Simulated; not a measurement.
# KLi11Al4H24: the cost of one run

Program: an electronic-structure code. Level of theory: DFT, PBE, plane-wave PAW, default files, scalar-relativistic, as far as a step names no other. These are calculated values, not measurements.

## 1. The starting structure

It takes space group P1 (No. 1, triclinic). The conventional cell has a = 7.870 Å, b = 7.870 Å, c = 7.870 Å, α = 61.70°, β = 61.70°, γ = 61.70°. K (site symmetry 1) is surrounded by 6 H at 1.89 to 2.12 Å. Li (site symmetry 1) has 6 H at 1.89 to 2.12 Å as nearest neighbours. Only part of the 40 independent sites is listed.

As a file:

```
CELL_PARAMETERS angstrom
-4.03559 -2.32995 6.34200
4.03559 -2.32995 6.34200
0.00000 4.65989 6.34200
ATOMIC_POSITIONS crystal
K 0.18795 0.87715 0.37155
Li 0.68795 0.37715 0.87155
Li 0.37155 0.18795 0.87715
Li 0.87155 0.68795 0.37715
Li 0.87715 0.37155 0.18795
Li 0.37715 0.87155 0.68795
Li 0.31205 0.62285 0.12845
Li 0.81205 0.12285 0.62845
Li 0.12845 0.31205 0.62285
Li 0.62845 0.81205 0.12285
Li 0.62285 0.12845 0.31205
Li 0.12285 0.62845 0.81205
Al 0.25000 0.25000 0.25000
Al 0.75000 0.75000 0.75000
Al 0.00000 0.00000 0.00000
Al 0.50000 0.50000 0.50000
H 0.71705 0.57795 0.35605
H 0.21705 0.07795 0.85605
H 0.35605 0.71705 0.57795
H 0.85605 0.21705 0.07795
H 0.57795 0.35605 0.71705
H 0.07795 0.85605 0.21705
H 0.78295 0.92205 0.14395
H 0.28295 0.42205 0.64395
H 0.14395 0.78295 0.92205
H 0.64395 0.28295 0.42205
H 0.92205 0.14395 0.78295
H 0.42205 0.64395 0.28295
H 0.03680 0.17120 0.37700
H 0.53680 0.67120 0.87700
H 0.37700 0.03680 0.17120
H 0.87700 0.53680 0.67120
H 0.17120 0.37700 0.03680
H 0.67120 0.87700 0.53680
H 0.46320 0.32880 0.12300
H 0.96320 0.82880 0.62300
H 0.12300 0.46320 0.32880
H 0.62300 0.96320 0.82880
H 0.32880 0.12300 0.46320
H 0.82880 0.62300 0.96320
```

Atom 1 of the input is the impurity.

## 2. First run, atoms as given

input.yaml reads:

```yaml
crystal:
  lattice:
    - [-4.035585, -2.3299460861, 6.342]
    - [4.035585, -2.3299460861, 6.342]
    - [0.0, 4.6598921722, 6.342]
  atoms:
    - { symbol: K, position: [0.18795, 0.87715, 0.37155] }
    - { symbol: Li, position: [0.68795, 0.37715, 0.87155] }
    - { symbol: Li, position: [0.37155, 0.18795, 0.87715] }
    - { symbol: Li, position: [0.87155, 0.68795, 0.37715] }
    - { symbol: Li, position: [0.87715, 0.37155, 0.18795] }
    - { symbol: Li, position: [0.37715, 0.87155, 0.68795] }
    - { symbol: Li, position: [0.31205, 0.62285, 0.12845] }
    - { symbol: Li, position: [0.81205, 0.12285, 0.62845] }
    - { symbol: Li, position: [0.12845, 0.31205, 0.62285] }
    - { symbol: Li, position: [0.62845, 0.81205, 0.12285] }
    - { symbol: Li, position: [0.62285, 0.12845, 0.31205] }
    - { symbol: Li, position: [0.12285, 0.62845, 0.81205] }
    - { symbol: Al, position: [0.25, 0.25, 0.25] }
    - { symbol: Al, position: [0.75, 0.75, 0.75] }
    - { symbol: Al, position: [0.0, 0.0, 0.0] }
    - { symbol: Al, position: [0.5, 0.5, 0.5] }
    - { symbol: H, position: [0.71705, 0.57795, 0.35605] }
    - { symbol: H, position: [0.21705, 0.07795, 0.85605] }
    - { symbol: H, position: [0.35605, 0.71705, 0.57795] }
    - { symbol: H, position: [0.85605, 0.21705, 0.07795] }
    - { symbol: H, position: [0.57795, 0.35605, 0.71705] }
    - { symbol: H, position: [0.07795, 0.85605, 0.21705] }
    - { symbol: H, position: [0.78295, 0.92205, 0.14395] }
    - { symbol: H, position: [0.28295, 0.42205, 0.64395] }
    - { symbol: H, position: [0.14395, 0.78295, 0.92205] }
    - { symbol: H, position: [0.64395, 0.28295, 0.42205] }
    - { symbol: H, position: [0.92205, 0.14395, 0.78295] }
    - { symbol: H, position: [0.42205, 0.64395, 0.28295] }
    - { symbol: H, position: [0.0368, 0.1712, 0.377] }
    - { symbol: H, position: [0.5368, 0.6712, 0.877] }
    - { symbol: H, position: [0.377, 0.0368, 0.1712] }
    - { symbol: H, position: [0.877, 0.5368, 0.6712] }
    - { symbol: H, position: [0.1712, 0.377, 0.0368] }
    - { symbol: H, position: [0.6712, 0.877, 0.5368] }
    - { symbol: H, position: [0.4632, 0.3288, 0.123] }
    - { symbol: H, position: [0.9632, 0.8288, 0.623] }
    - { symbol: H, position: [0.123, 0.4632, 0.3288] }
    - { symbol: H, position: [0.623, 0.9632, 0.8288] }
    - { symbol: H, position: [0.3288, 0.123, 0.4632] }
    - { symbol: H, position: [0.8288, 0.623, 0.9632] }
kpoints:
  mp_grid: { grid: [3, 3, 3] }
scf:
  occupations: { method: fermi_dirac, width: 0.01 }
hamiltonian:
  xc: pbe
  pseudopotentials: { kind: paw }
output:
  forces: true
  stress: true
  populations: true
  efg:
    quadrupole_moments_barn: { K: 0.0603, Li: -0.0401, Al: 0.1466, H: 0.00285783 }
    contact_densities: true
  write_density: true
  write_potential: true
  elf: true
  volumetric_format: npy
```

Started as:

```console
> dft run input.yaml --threads 1 --pin off --max-ram 2560MiB --backend cpu --events-out ev --progress --plain --runs-dir out
```

**Question.** How long does this run take on 1 thread of Arm Neoverse V2, shared host, and how much memory does it need?

About 60 s, with a peak of 0.7 GiB.
